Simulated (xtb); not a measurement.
# CH4ClISi (SMILES C[SiH](Cl)I): GFN2-xTB

What is the solvation energy at fixed shape (ALPB, acetonitrile) of CH4ClISi at GFN2-xTB? 

The results are computed with xtb 6.7.1 later snapshot.

1 further run of the same task is left out (set aside as unsound or not needed).

### Step 1. The system as given

The species is CH4ClISi (8 atoms), meant as a singlet with charge 0. As SMILES, `C[SiH](Cl)I`. The coordinates come from a PBE0-D4/def2-TZVP relaxation.

Bond lengths: C1–Si2 1.851 Å, Si2–Cl3 2.051 Å, Si2–I4 2.439 Å, C1–H5 1.092 Å, C1–H6 1.093 Å, C1–H7 1.091 Å, Si2–H8 1.479 Å. Some angles: C1–Si2–Cl3 109.7°, C1–Si2–I4 110.0°, Cl3–Si2–I4 109.4°, C1–Si2–H8 113.2°, Cl3–Si2–H8 107.3°, I4–Si2–H8 107.1°, Si2–C1–H5 110.0°, Si2–C1–H6 109.8°, Si2–C1–H7 110.5°, H5–C1–H6 109.0°.

### Step 2. The charge distribution at GFN2-xTB

mol.xyz

```xyz
8

C     -0.025200     1.045200     0.000300
Si    -0.022200    -0.799700     0.151500
Cl     1.856800    -1.447500     0.659300
I     -0.683800    -1.811800    -1.966200
H     -1.026800     1.397900    -0.255400
H      0.278600     1.494400     0.949200
H      0.668400     1.365600    -0.778900
H     -0.953700    -1.301500     1.184300
```

Command:

```sh
$ xtb mol.xyz --esp -c 0 --uhf 0 --parallel 1 > xtb.out 2> xtb.err
```

Log:

```text
* xtb version 6.7.1
[...]
          :  # basis functions                  38          :
[...]
          :  # electrons                        26          :
[...]
          :  Hamiltonian                  GFN2-xTB          :
[...]
          :  net charge                          0          :
          :  unpaired electrons                  0          :
[...]
   *** convergence criteria satisfied after 16 iterations ***
[...]
         ::                     SUMMARY                     ::
         :::::::::::::::::::::::::::::::::::::::::::::::::::::
         :: total energy             -14.357918857223 Eh    ::
         :: gradient norm              0.035649506056 Eh/a0 ::
         :: HOMO-LUMO gap              5.869240185944 eV    ::
         ::.................................................::
         :: SCC energy               -14.448418625064 Eh    ::
         :: -> isotropic ES            0.025826663240 Eh    ::
         :: -> anisotropic ES         -0.004563646883 Eh    ::
         :: -> anisotropic XC         -0.007816743728 Eh    ::
         :: -> dispersion             -0.006362963410 Eh    ::
         :: repulsion energy           0.090499767841 Eh    ::
         :: add. restraining           0.000000000000 Eh    ::
         :: total charge               0.000000000000 e     ::
         :::::::::::::::::::::::::::::::::::::::::::::::::::::
[...]
        13        2.0000           -0.4261942             -11.5973 (HOMO)
        14                         -0.2105036              -5.7281 (LUMO)
[...]
     #   Z          covCN         q      C6AA      α(0)
     1   6          3.655    -0.190    24.587     7.119
     2  14          3.463     0.533   101.427    19.584
     3  17          0.822    -0.273   107.745    15.879
     4  53          0.886    -0.151   383.045    33.786
     5   1          0.924     0.042     2.417     2.431
     6   1          0.924     0.040     2.443     2.444
     7   1          0.924     0.055     2.255     2.348
     8   1          0.914    -0.057     4.263     3.229
[...]
     #   Z sym  total        # sym  WBO       # sym  WBO       # sym  WBO
 ---------------------------------------------------------------------------
     1   6      3.989 --     5      0.989     6      0.985     7      0.978
                             2      0.912
     2  14      3.938 --     4      1.076     3      1.051     1      0.912
                             8      0.867
     3  17      1.167 --     2      1.051
     4  53      1.206 --     2      1.076
     5   1      0.998 --     1      0.989
     6   1      0.998 --     1      0.985
     7   1      0.997 --     1      0.978
     8   1      0.997 --     2      0.867
 ---------------------------------------------------------------------------
[...]
molecular dipole:
                 x           y           z       tot (Debye)
 q only:       -0.663       0.591       0.219
   full:        0.204       1.209       1.644       5.212
molecular quadrupole (traceless):
[...]
          | TOTAL ENERGY              -14.357918857223 Eh   |
          | GRADIENT NORM               0.035649506056 Eh/α |
          | HOMO-LUMO GAP               5.869240185944 eV   |
           -------------------------------------------------
[...]
```

Standard error:

```text
normal termination of xtb
```

Wall time 0.72 s (1 thread of Arm Neoverse V2, shared host).

Atomic charges (e):

| atom | Mulliken |
| --- | --- |
| C1 | -0.190 |
| Si2 | +0.533 |
| Cl3 | -0.273 |
| I4 | -0.151 |
| H5 | +0.042 |
| H6 | +0.040 |
| H7 | +0.055 |
| H8 | -0.057 |

### Step 3. The charge distribution at GFN2-xTB (ALPB acetonitrile)

.CHRG

```
0
```

.UHF

```
0
```

mol.xyz is that of step 2.

Command:

```sh
$ xtb mol.xyz --esp --gfn 2 --alpb acetonitrile | tee mol.out
```

Log:

```text
* xtb version 6.7.1
[...]
      * Solvation model:               ALPB
        Solvent                        acetonitrile
[...]
        Solvent mass                       4.1050E+01 g/mol
[...]
          :  # basis functions                  38          :
[...]
          :  # electrons                        26          :
[...]
          :  Hamiltonian                  GFN2-xTB          :
[...]
          :  net charge                          0          :
          :  unpaired electrons                  0          :
[...]
   *** convergence criteria satisfied after 17 iterations ***
[...]
         ::                     SUMMARY                     ::
         :::::::::::::::::::::::::::::::::::::::::::::::::::::
         :: total energy             -14.367343658500 Eh    ::
         :: w/o Gsasa/hb/shift       -14.359703757136 Eh    ::
         :: gradient norm              0.032445758983 Eh/a0 ::
         :: HOMO-LUMO gap              5.882671899374 eV    ::
         ::.................................................::
         :: SCC energy               -14.457843426340 Eh    ::
         :: -> isotropic ES            0.029098840472 Eh    ::
         :: -> anisotropic ES         -0.006095822589 Eh    ::
         :: -> anisotropic XC         -0.008311278972 Eh    ::
         :: -> dispersion             -0.006278159746 Eh    ::
         :: -> Gsolv                  -0.009931766613 Eh    ::
         ::    -> Gelec               -0.002291865249 Eh    ::
         ::    -> Gsasa               -0.012574587116 Eh    ::
         ::    -> Ghb                 -0.000263969000 Eh    ::
         ::    -> Gshift               0.005198654751 Eh    ::
[...]
        13        2.0000           -0.4236517             -11.5281 (HOMO)
        14                         -0.2074675              -5.6455 (LUMO)
[...]
     #   Z          covCN         q      C6AA      α(0)
     1   6          3.655    -0.199    24.780     7.147
     2  14          3.463     0.542   101.193    19.561
     3  17          0.822    -0.317   109.223    15.988
     4  53          0.886    -0.163   383.938    33.825
     5   1          0.924     0.060     2.197     2.318
     6   1          0.924     0.054     2.274     2.358
     7   1          0.924     0.068     2.106     2.269
     8   1          0.914    -0.045     3.978     3.120
[...]
     #   Z sym  total        # sym  WBO       # sym  WBO       # sym  WBO
 ---------------------------------------------------------------------------
     1   6      3.989 --     5      0.983     6      0.979     7      0.971
                             2      0.931
     2  14      3.902 --     4      1.066     3      0.992     1      0.931
                             8      0.869
     3  17      1.106 --     2      0.992
     4  53      1.195 --     2      1.066
     5   1      0.996 --     1      0.983
     6   1      0.997 --     1      0.979
     7   1      0.995 --     1      0.971
     8   1      0.998 --     2      0.869
 ---------------------------------------------------------------------------
[...]
molecular dipole:
                 x           y           z       tot (Debye)
 q only:       -0.834       0.809       0.232
   full:        0.160       1.283       1.649       5.326
molecular quadrupole (traceless):
[...]
          | TOTAL ENERGY              -14.367343658500 Eh   |
          | GRADIENT NORM               0.032445758983 Eh/α |
          | HOMO-LUMO GAP               5.882671899374 eV   |
           -------------------------------------------------
[...]
```

Standard error:

```text
normal termination of xtb
```

Run time: 0.72 s. Hardware: 1 thread of Arm Neoverse V2, shared host.

Atomic charges (e):

| atom | Mulliken |
| --- | --- |
| C1 | -0.199 |
| Si2 | +0.542 |
| Cl3 | -0.317 |
| I4 | -0.163 |
| H5 | +0.060 |
| H6 | +0.054 |
| H7 | +0.068 |
| H8 | -0.045 |

### Step 4. Summary of results

At GFN2-xTB:

```
                                          quantity          value
                           gas phase: total energy   -14.35792 Eh
                          gas phase: dipole moment         5.21 D
                            gas phase: HOMO energy      -11.60 eV
                            gas phase: LUMO energy       -5.73 eV
                          gas phase: HOMO–LUMO gap        5.87 eV
                      gas phase: dispersion energy  -16.71 kJ/mol
         gas phase: mean polarisability (D4 model)     86.8 bohr³
                  ALPB, acetonitrile: total energy   -14.36734 Eh
                 ALPB, acetonitrile: dipole moment         5.33 D
                   ALPB, acetonitrile: HOMO energy      -11.53 eV
                   ALPB, acetonitrile: LUMO energy       -5.65 eV
                 ALPB, acetonitrile: HOMO–LUMO gap        5.88 eV
             ALPB, acetonitrile: dispersion energy  -16.48 kJ/mol
    ALPB, acetonitrile: solvent term in the energy   -26.1 kJ/mol
ALPB, acetonitrile: mean polarisability (D4 model)     86.6 bohr³
  energy change from gas to solvent at fixed shape      -0.256 eV
```

**Reading.** The solvent model (ALPB, acetonitrile) lowers the energy by 0.26 eV (−24.7 kJ/mol) at the same shape. Mulliken charges (gas phase) run from -0.27 on Cl3 to +0.53 on Si2.
